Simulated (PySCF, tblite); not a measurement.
# C6H15BrSi: geometry, infrared bands and NMR shifts

Aim: predict the infrared bands and NMR shifts of C6H15BrSi (`CCCC[Si@H](Br)CC`).

Computed with tblite 0.8.0 and PySCF 2.14.0, with density-fitted response routines of our own, on a single molecule in the gas phase. Atoms count from 0, in the outputs and in this text.

## Step 1: The molecule as given

23 atoms, charge 0, multiplicity 1; geometry from: force field or distance geometry start.

Bonds of the start (Å): C0–C1 1.50, C1–C2 1.54, C2–C3 1.51, C3–Si4 1.86, Si4–Br5 2.27, Si4–C6 1.84, C6–C7 1.51, C0–H8 1.10, C0–H9 1.11, C0–H10 1.13, C1–H11 1.10, C1–H12 1.09, C2–H13 1.10, C2–H14 1.11, C3–H15 1.10, C3–H16 1.11, Si4–H17 1.49, C6–H18 1.14, C6–H19 1.12, C7–H20 1.11, C7–H21 1.11, C7–H22 1.12.

## Step 2: Optimising the geometry with GFN2-xTB

What the job is given:

```
{"job": {"kind": "relax", "xc": "GFN2-xTB", "basis": "xTB"}, "charge": 0, "multiplicity": 1}
C     -3.648400     0.071600     0.138800
C     -2.389700     0.123300    -0.673900
C     -1.201900    -0.376500     0.161600
C      0.080900    -0.334600    -0.625100
Si     1.425200    -0.963300     0.497700
Br     0.494700    -1.251100     2.544800
C      2.846000     0.188400     0.712700
C      3.128900     1.083700    -0.468100
H     -4.338600    -0.660000    -0.314100
H     -3.401900    -0.281400     1.159900
H     -4.118300     1.096700     0.243300
H     -2.160700     1.163500    -0.938700
H     -2.437600    -0.499300    -1.570200
H     -1.126400     0.261300     1.052800
H     -1.430400    -1.398600     0.514000
H      0.257100     0.669500    -1.025800
H     -0.044000    -1.026900    -1.484200
H      1.924700    -2.281600     0.017600
H      2.598300     0.860100     1.595800
H      3.801500    -0.341800     0.956200
H      3.775500     0.552800    -1.191000
H      2.208900     1.454800    -0.967600
H      3.751300     1.916400    -0.053500
```

Launch:

```
$ OMP_NUM_THREADS=1 python probes_run.py task.json out
```

The driver reads the jobs from task.json and runs them one after another.

Log:

```text
step      E/eV     max force
  0    -716.46714    1.950
  1    -716.66561    0.719
  2    -716.72807    0.581
  3    -716.77762    0.562
  4    -716.82395    0.459
  5    -716.85488    0.380
  6    -716.88115    0.375
  7    -716.90147    0.317
  8    -716.91681    0.272
  9    -716.92853    0.199
 10    -716.93762    0.215
 11    -716.94429    0.194
 12    -716.94956    0.144
 13    -716.95438    0.148
 14    -716.95883    0.129
 15    -716.96265    0.137
 16    -716.96602    0.136
 17    -716.96928    0.129
 18    -716.97251    0.111
 19    -716.97574    0.136
 20    -716.97915    0.147
 21    -716.98312    0.177
 22    -716.98781    0.186
 23    -716.99278    0.154
 24    -716.99761    0.154
 25    -717.00247    0.157
 26    -717.00754    0.244
 27    -717.01244    0.242
 28    -717.01643    0.151
 29    -717.01927    0.104
 30    -717.02143    0.110
 31    -717.02337    0.139
 32    -717.02511    0.117
 33    -717.02661    0.071
 34    -717.02785    0.068
 35    -717.02885    0.082
 36    -717.02959    0.078
 37    -717.03014    0.046
 38    -717.03062    0.048
 39    -717.03113    0.056
 40    -717.03172    0.083
 41    -717.03241    0.080
 42    -717.03324    0.070
 43    -717.03431    0.072
 44    -717.03574    0.086
 45    -717.03755    0.119
 46    -717.03950    0.107
 47    -717.04148    0.108
 48    -717.04361    0.111
 49    -717.04662    0.176
 50    -717.05071    0.244
 51    -717.05638    0.265
 52    -717.06189    0.241
 53    -717.07136    0.258
 54    -717.07701    0.247
 55    -717.08586    0.301
 56    -717.09414    0.261
 57    -717.10011    0.171
 58    -717.10190    0.365
 59    -717.10829    0.130
 60    -717.11178    0.108
 61    -717.11765    0.162
 62    -717.11983    0.121
 63    -717.12185    0.081
 64    -717.12340    0.074
 65    -717.12474    0.095
 66    -717.12622    0.083
 67    -717.12782    0.073
 68    -717.12942    0.069
 69    -717.13104    0.119
 70    -717.13272    0.119
 71    -717.13418    0.121
 72    -717.13580    0.124
 73    -717.13741    0.111
 74    -717.13900    0.113
 75    -717.14026    0.087
 76    -717.14128    0.053
 77    -717.14196    0.054
 78    -717.14260    0.063
 79    -717.14327    0.056
 80    -717.14393    0.060
 81    -717.14449    0.046
 82    -717.14496    0.047
 83    -717.14541    0.045
 84    -717.14580    0.045
 85    -717.14610    0.034
 86    -717.14633    0.038
 87    -717.14652    0.040
 88    -717.14671    0.035
 89    -717.14687    0.029
 90    -717.14699    0.020
 91    -717.14709    0.021
 92    -717.14720    0.024
 93    -717.14734    0.030
 94    -717.14751    0.024
 95    -717.14767    0.028
 96    -717.14781    0.024
 97    -717.14794    0.028
 98    -717.14810    0.031
 99    -717.14830    0.027
100    -717.14853    0.029
101    -717.14878    0.040
102    -717.14905    0.041
103    -717.14937    0.035
104    -717.14973    0.047
105    -717.15014    0.045
106    -717.15052    0.050
107    -717.15088    0.051
108    -717.15115    0.031
109    -717.15136    0.028
110    -717.15156    0.042
111    -717.15181    0.051
112    -717.15209    0.041
113    -717.15232    0.031
114    -717.15247    0.022
115    -717.15258    0.027
116    -717.15268    0.024
117    -717.15278    0.023
118    -717.15287    0.024
119    -717.15295    0.019
120    -717.15303    0.021
121    -717.15312    0.029
122    -717.15322    0.037
123    -717.15331    0.035
124    -717.15339    0.024
125    -717.15345    0.016
126    -717.15350    0.017
127    -717.15355    0.018
128    -717.15361    0.020
129    -717.15368    0.018
130    -717.15375    0.016
131    -717.15381    0.016
132    -717.15388    0.023
133    -717.15397    0.026
134    -717.15408    0.023
135    -717.15419    0.021
136    -717.15426    0.018
137    -717.15432    0.014
138    -717.15437    0.012
139    -717.15442    0.014
140    -717.15447    0.016
141    -717.15453    0.018
142    -717.15460    0.021
143    -717.15471    0.025
144    -717.15483    0.027
145    -717.15495    0.021
146    -717.15504    0.018
147    -717.15516    0.027
148    -717.15530    0.033
149    -717.15545    0.036
150    -717.15559    0.029
151    -717.15577    0.028
152    -717.15596    0.025
153    -717.15609    0.019
154    -717.15616    0.017
155    -717.15622    0.015
156    -717.15627    0.016
157    -717.15632    0.014
158    -717.15636    0.014
159    -717.15641    0.016
160    -717.15646    0.018
161    -717.15653    0.021
162    -717.15662    0.021
163    -717.15674    0.025
164    -717.15687    0.023
165    -717.15703    0.024
166    -717.15721    0.029
167    -717.15744    0.041
168    -717.15771    0.040
169    -717.15800    0.037
170    -717.15834    0.041
171    -717.15887    0.059
172    -717.15973    0.107
173    -717.16089    0.128
174    -717.16197    0.107
175    -717.16360    0.089
176    -717.16427    0.178
177    -717.16614    0.127
178    -717.16835    0.112
179    -717.17157    0.102
180    -717.17346    0.098
181    -717.17469    0.152
182    -717.17421    0.151
183    -717.17773    0.118
184    -717.17903    0.070
185    -717.18086    0.073
186    -717.18333    0.076
187    -717.18536    0.113
188    -717.18730    0.108
189    -717.18380    0.228
190    -717.18978    0.078
191    -717.19081    0.063
192    -717.19304    0.087
193    -717.19417    0.073
194    -717.19530    0.062
195    -717.19605    0.057
196    -717.19675    0.063
197    -717.19726    0.057
198    -717.19780    0.043
199    -717.19821    0.057
200    -717.19850    0.052
201    -717.19883    0.033
202    -717.19903    0.043
203    -717.19924    0.033
204    -717.19950    0.031
205    -717.19979    0.026
206    -717.19995    0.030
207    -717.20010    0.025
208    -717.20024    0.030
209    -717.20036    0.024
210    -717.20046    0.018
211    -717.20056    0.017
212    -717.20062    0.015
213    -717.20067    0.014
214    -717.20070    0.011
215    -717.20072    0.008
```

Relaxation path: (not every step is listed)

```csv
step,energy from step 0 (eV),largest force (eV/Å)
0,0.0000,1.9502
1,-0.1985,0.7187
2,-0.2609,0.5808
3,-0.3105,0.5621
4,-0.3568,0.4591
5,-0.3877,0.3799
6,-0.4140,0.3754
7,-0.4343,0.3175
8,-0.4497,0.2721
28,-0.5493,0.1507
48,-0.5765,0.1112
68,-0.6623,0.0694
88,-0.6796,0.0352
108,-0.6840,0.0313
128,-0.6865,0.0202
148,-0.6882,0.0334
168,-0.6906,0.0402
188,-0.7202,0.1081
208,-0.7331,0.0297
210,-0.7333,0.0183
211,-0.7334,0.0171
212,-0.7335,0.0153
213,-0.7335,0.0145
214,-0.7336,0.0107
215,-0.7336,0.0083
```

Distances of close pairs at the start and the end, largest changes first:

```csv
bond,before (Å),after (Å),change (Å)
Si4–C6,1.842,1.897,+0.055
C0–H10,1.133,1.088,-0.045
C6–H18,1.137,1.093,-0.044
C3–Si4,1.861,1.897,+0.036
C7–H22,1.119,1.088,-0.031
Si4–Br5,2.267,2.237,-0.030
C6–H19,1.120,1.092,-0.028
Si4–H17,1.489,1.462,-0.027
```

The end geometry stands in the next job.

## Step 3: Vibrational analysis with GFN2-xTB

What the job is given:

```
{"job": {"kind": "ir", "xc": "GFN2-xTB", "basis": "xTB"}, "charge": 0, "multiplicity": 1}
C     -3.860818    -0.352099    -0.219255
C     -2.521988     0.330264    -0.468589
C     -1.374343    -0.408645     0.215590
C     -0.030052     0.274047    -0.030717
Si     1.430803    -0.641440     0.760447
Br     0.991560    -0.853036     2.943411
C      3.063707     0.314631     0.625542
C      3.482491     0.560941    -0.818603
H     -3.844241    -1.372710    -0.595649
H     -4.078743    -0.384149     0.845873
H     -4.663047     0.185807    -0.719301
H     -2.562915     1.356739    -0.095468
H     -2.331578     0.375086    -1.544142
H     -1.571180    -0.455449     1.289430
H     -1.337712    -1.436046    -0.156460
H     -0.079948     1.298855     0.348606
H      0.135036     0.351324    -1.107747
H      1.547261    -2.017818     0.280355
H      2.982248     1.272706     1.145110
H      3.850382    -0.243667     1.137200
H      3.592927    -0.379996    -1.354091
H      2.741120     1.164462    -1.338319
H      4.434275     1.087179    -0.860205
```

Log:

```text
mode    cm-1     km/mol
  1      34.4      1.02
  2      46.5      0.85
  3      64.6      2.47
  4      81.7      0.52
  5     100.1      4.24
  6     114.6      0.98
  7     164.7      3.78
  8     185.9      8.40
  9     233.7      0.62
 10     237.0      2.47
 11     259.3      4.58
 12     312.1      5.06
 13     393.1      5.68
 14     429.9     22.29
 15     621.9     78.03
 16     652.6    149.72
 17     715.9    148.14
 18     730.2     35.50
 19     737.9     97.86
 20     793.7      2.79
 21     797.3    126.17
 22     904.9     26.98
 23     938.8      4.02
 24     985.2     17.25
 25    1024.0     10.77
 26    1030.4     16.24
 27    1071.4      7.81
 28    1079.2     17.27
 29    1101.2     13.79
 30    1115.8      8.76
 31    1214.5      2.02
 32    1236.5     15.26
 33    1238.8      2.61
 34    1271.4      0.65
 35    1294.8      7.48
 36    1297.6      3.96
 37    1323.9      5.76
 38    1376.6      0.69
 39    1417.4      1.75
 40    1424.0      0.80
 41    1472.6      3.16
 42    1479.4      1.19
 43    1496.7      0.68
 44    1498.2      0.29
 45    1503.2      3.53
 46    1506.3      1.33
 47    1510.1      1.73
 48    1516.2      4.04
 49    2267.4    247.40
 50    2942.8     20.28
 51    2953.7      3.42
 52    2955.6     26.98
 53    2963.9     38.09
 54    2967.3     38.59
 55    2973.5     35.09
 56    2975.7     35.28
 57    2980.4     84.95
 58    3020.5     39.25
 59    3024.3     47.08
 60    3031.3     52.83
 61    3033.6     14.43
 62    3034.2     59.14
 63    3039.1     26.72
```

The strongest bands and the atoms that carry them (share of the mass-weighted mode):

```csv
cm⁻¹,km/mol,atoms
622,78.0,H17 73 %
653,149.7,H17 82 %
716,148.1,"Si4 34 %, C6 29 %"
738,97.9,"H16 16 %, H15 15 %, H14 10 %"
797,126.2,"C3 32 %, Si4 30 %"
2267,247.4,H17 97 %
2980,85.0,"H13 54 %, H12 14 %, H14 11 %"
3034,59.1,"H10 58 %, H9 30 %"
```

## Step 4: Nuclear shieldings: PBE0/pcSseg-1

The job, as its differences from that of step 3:

```diff
@@ -1,2 +1,2 @@
-{"job": {"kind": "ir", "xc": "GFN2-xTB", "basis": "xTB"}, "charge": 0, "multiplicity": 1}
+{"job": {"kind": "nmr", "xc": "PBE0", "basis": "pcSseg-1"}, "charge": 0, "multiplicity": 1}
 C     -3.860818    -0.352099    -0.219255
```

Level: GIAO PBE0/pcSseg-1 NMR shielding, non-relativistic, gas phase.

Log:

```text
coarse grid: 81904 points
cycle   1  E = -3100.2824250928  dE = -7.285e-01  |g| = 8.302e-01  |ddm| = 4.163e+00
cycle   2  E = -3100.2723369595  dE =  1.009e-02  |g| = 6.307e-01  |ddm| = 9.316e-01
cycle   3  E = -3100.3519048825  dE = -7.957e-02  |g| = 1.506e-01  |ddm| = 6.179e-01
cycle   4  E = -3100.3577198314  dE = -5.815e-03  |g| = 2.113e-02  |ddm| = 1.539e-01
cycle   5  E = -3100.3577965923  dE = -7.676e-05  |g| = 6.535e-03  |ddm| = 2.579e-02
cycle   6  E = -3100.3578074555  dE = -1.086e-05  |g| = 1.169e-03  |ddm| = 7.007e-03
cycle   7  E = -3100.3578076905  dE = -2.350e-07  |g| = 3.823e-04  |ddm| = 1.302e-03
final grid: 172832 points
cycle   8  E = -3100.3578194206  dE = -3.809e-08  |g| = 4.809e-04  |ddm| = 1.857e-03
cycle   9  E = -3100.3578193901  dE =  3.047e-08  |g| = 6.026e-04  |ddm| = 9.612e-04
cycle  10  E = -3100.3578194702  dE = -8.013e-08  |g| = 3.130e-05  |ddm| = 5.395e-04
cycle  11  E = -3100.3578194705  dE = -2.201e-10  |g| = 5.231e-06  |ddm| = 3.648e-05
converged SCF energy = -3100.3578194705

GIAO shielding tensors (ppm)
atom      isotropic    diamagn.    paramagn.     s11        s22        s33       span
  0 C      169.821     243.700     -73.879    157.998    163.573    187.891     29.893
  1 C      154.407     247.024     -92.617    139.517    150.810    172.894     33.376
  2 C      156.121     251.062     -94.941    141.276    152.489    174.598     33.322
  3 C      166.344     257.208     -90.865    157.072    163.786    178.174     21.102
  4 Si     330.000     880.248    -550.247    279.262    345.503    365.236     85.973
  5 Br    2723.498    3126.864    -403.366   2642.789   2659.276   2868.430    225.641
  6 C      170.529     253.682     -83.152    159.877    166.231    185.479     25.602
  7 C      177.581     247.471     -69.890    171.453    173.104    188.185     16.732
  8 H       30.744      28.106       2.638     26.516     29.116     36.600     10.084
  9 H       30.674      27.937       2.737     26.216     29.475     36.330     10.114
 10 H       30.436      25.717       4.719     25.554     27.498     38.256     12.703
 11 H       30.340      31.946      -1.606     25.500     30.803     34.718      9.218
 12 H       30.340      32.063      -1.724     25.175     30.808     35.037      9.862
 13 H       29.962      34.517      -4.554     22.996     31.600     35.291     12.295
 14 H       30.592      34.581      -3.990     25.434     31.765     34.577      9.143
 15 H       30.938      35.320      -4.382     26.706     30.998     35.109      8.403
 16 H       30.783      35.771      -4.988     24.907     31.632     35.809     10.902
 17 H       26.500      30.424      -3.924     23.149     24.560     31.792      8.643
 18 H       30.589      31.929      -1.340     25.954     30.831     34.981      9.027
 19 H       30.446      28.894       1.552     24.637     30.705     35.997     11.360
 20 H       30.789      29.641       1.149     26.280     28.919     37.169     10.889
 21 H       30.796      31.770      -0.974     25.229     30.963     36.196     10.967
 22 H       30.293      26.646       3.647     24.896     27.428     38.555     13.660
```

It took 1.8 min on 1 thread of Arm Neoverse N1, shared host; peak memory 1.1 GiB.

Shifts follow as δ = σ(reference) − σ, with reference shieldings (ppm) from runs at the same level and on the same kind of geometry: 1H TMS 31.72, 13C TMS 186.9, 29Si TMS 349.2, 79Br HBr 2622. The references are single molecules in the gas phase. Atoms listed in one row are averaged.

```csv
atoms,environment,σ (ppm),δ (ppm),δ scaled to CDCl3
C1,sp3 CH2,154.4,32.5,29.8
C2,sp3 CH2,156.1,30.8,28.1
C3,sp3 CH2 bonded to Si,166.3,20.6,18.2
C0,methyl carbon,169.8,17.1,14.8
C6,sp3 CH2 bonded to Si,170.5,16.4,14.1
C7,methyl carbon,177.6,9.3,7.2
H17,"hydrogen on a silicon bonded to 2 C, Br",26.50,5.22,–
H13,hydrogen on an sp3 CH2,29.96,1.75,1.76
H12,hydrogen on an sp3 CH2,30.34,1.38,1.40
H11,hydrogen on an sp3 CH2,30.34,1.38,1.40
H19,hydrogen on an sp3 CH2 bonded to Si,30.45,1.27,1.30
H18,hydrogen on an sp3 CH2 bonded to Si,30.59,1.13,1.17
H14,hydrogen on an sp3 CH2,30.59,1.13,1.17
"H8, H9, H10",hydrogen on a methyl carbon,30.62,1.10,1.14
"H20, H21, H22",hydrogen on a methyl carbon,30.63,1.09,1.13
H16,hydrogen on an sp3 CH2 bonded to Si,30.78,0.93,0.99
H15,hydrogen on an sp3 CH2 bonded to Si,30.94,0.78,0.84
Si4,"silicon bonded to 2 C, Br, H",330.0,19.2,–
Br5,bromine bonded to Si,2723,-101,–
```

The scaled column applies a straight-line fit of computed shieldings to shifts measured in CDCl3, with any fitted terms for Cl, Br or S neighbours (root-mean-square error 0.16 ppm for H, 1.9 ppm for C).

The run also stored atomic charges by several schemes (e):

```csv
atoms,Mulliken,IAO,Hirshfeld,ESP fit
C0,-0.26,-0.42,-0.12,-0.29
C1,-0.27,-0.24,-0.06,0.18
C2,-0.27,-0.24,-0.07,0.03
C3,-0.54,-0.54,-0.16,-0.13
Si4,0.90,0.87,0.36,0.07
Br5,-0.41,-0.29,-0.13,-0.19
C6,-0.57,-0.54,-0.16,0.11
C7,-0.30,-0.41,-0.12,-0.12
```

Mayer bond orders: C0–C1 1.07, C1–C2 1.03, C2–C3 1.04, C3–Si4 0.92, Si4–Br5 0.89, Si4–C6 0.93, C6–C7 1.05.

## Step 5: Results

```
                                                              quantity                                                                 value
                             strongest single infrared mode (GFN2-xTB)                                                 2267 cm⁻¹, 247 km/mol
                                          zero-point energy (GFN2-xTB)                                                        123.2 kcal/mol
                                13C shifts against TMS (PBE0/pcSseg-1)                                 32.5, 30.8, 20.6, 17.1, 16.4, 9.3 ppm
1H shifts against TMS (PBE0/pcSseg-1, means over atoms taken as alike)  5.22, 1.75, 1.38, 1.38, 1.27, 1.13, 1.13, 1.10, 1.09, 0.93, 0.78 ppm
                               29Si shifts against TMS (PBE0/pcSseg-1)                                                              19.2 ppm
                               79Br shifts against HBr (PBE0/pcSseg-1)                                                              -101 ppm
```

Relaxing lowered the energy by 0.734 eV in 215 steps; the close pair that moved most is Si4–C6, from 1.842 to 1.897 Å. No mode is imaginary among the 63: a minimum at this level. The strongest single mode, at 2267 cm⁻¹, moves mainly H17. GFN2-xTB is a fitted tight-binding method: band positions and strengths are rough. Its intensities can rank the bands wrongly. At PBE0/pcSseg-1: The largest span, 226 ppm, is at Br5, where the paramagnetic term is -403 ppm. Spin-orbit coupling is left out, which matters for shieldings and couplings at and beside the heavy atoms.
